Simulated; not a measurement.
# NiTeCS: the cost of one run

Method: DFT PBE+D3(BJ), scalar-relativistic, plane waves, PAW.

2 further runs of the same task are left out: 2 set aside as unsound or not needed.

### 1 The starting structure

The structure is trigonal, space group P3m1 (No. 156). Conventional cell: a = 3.355 Å, b = 3.355 Å, c = 32.000 Å, α = 90.00°, β = 90.00°, γ = 120.00°. Ni (site symmetry 3m) is surrounded by 3 S at 2.40 Å and 3 Te at 2.40 Å. S (site symmetry 3m) is surrounded by 3 Ni at 2.40 Å. Te (site symmetry 3m) is surrounded by 3 Ni at 2.40 Å.

As a file:

```cif
data_structure
_symmetry_space_group_name_H-M 'P 1'
_symmetry_Int_Tables_number 1
_cell_length_a 3.3545
_cell_length_b 3.3545
_cell_length_c 32.0000
_cell_angle_alpha 90.000
_cell_angle_beta 90.000
_cell_angle_gamma 120.000
_cell_volume 311.85
loop_
_atom_site_label
_atom_site_type_symbol
_atom_site_fract_x
_atom_site_fract_y
_atom_site_fract_z
_atom_site_occupancy
Ni1 Ni 0.00000 0.00000 0.50000 1
S1 S 0.33333 0.66667 0.54446 1
Te1 Te 0.66667 0.33333 0.45554 1
```

### 6 Plan of the scan

Atoms count from 1 in the order of the input.

C is moved over the surface cell; relaxed at each place: the height of the adsorbate's atoms; substrate rigid; the origin of the map has the adsorbate above S2.

- position of C4 along the first surface vector, from above S2: 6 values from 0.000 to 0.833, periodic
- position of C4 along the second surface vector, from above S2: 6 values from 0.000 to 0.833, periodic

Relaxed at each point: the height of the adsorbate's atoms; substrate rigid. Points are written as (first, second).

The two vectors of the plane (Å): (3.464, 0.000, 0.000); (-1.732, 3.000, 0.000).

(The set-up runs are not shown.)

### 7 Point (0/6, 0/6) of the map's two axes

File input.yaml:

```yaml
crystal:
  lattice:
    - [3.4642021549, 0.0, 0.0]
    - [-1.7321010775, 3.00008707, 0.0]
    - [0.0, 0.0, 18.1709593839]
  atoms:
    - { symbol: Ni, position: [0.0, 0.0, 0.3069561005] }
    - { symbol: S, position: [0.3333333333, 0.6666666667, 0.3671220238] }
    - { symbol: Te, position: [0.6666666667, 0.3333333333, 0.22013147] }
    - { symbol: C, position: [0.3333333333, 0.6666666667, 0.4672818427], spin: 2.0 }
basis:
  ecutwfc: 420
kpoints:
  mp_grid: { grid: [9, 9, 1] }
hamiltonian:
  xc: pbe
  dispersion: d3bj
scf:
  occupations: { method: gaussian, width: 0.1 }
output:
  forces: true
  eigenvalues: true
  populations: true
magnetization:
  spin_polarized: true
relax:
  adjacent_minimum: "off"
  f_tol: 0.025
  max_steps: 16
  constraints: [{ sites: [0, 1, 2] }, { sites: [3], fix: xy }]
efield:
  axis: 3
  dipole_correction: true
  ramp_width: 0.04
```

Run with:

```bash
$ dft run input.yaml --threads 1 --pin off --max-ram 3072MiB --backend cpu --events-out ev --progress --plain --runs-dir out
```

Q: Estimate wall time and peak memory on 1 thread of AMD EPYC 7R43 (Zen 3), shared host.

About 2.4 min, with a peak of 0.51 GiB.
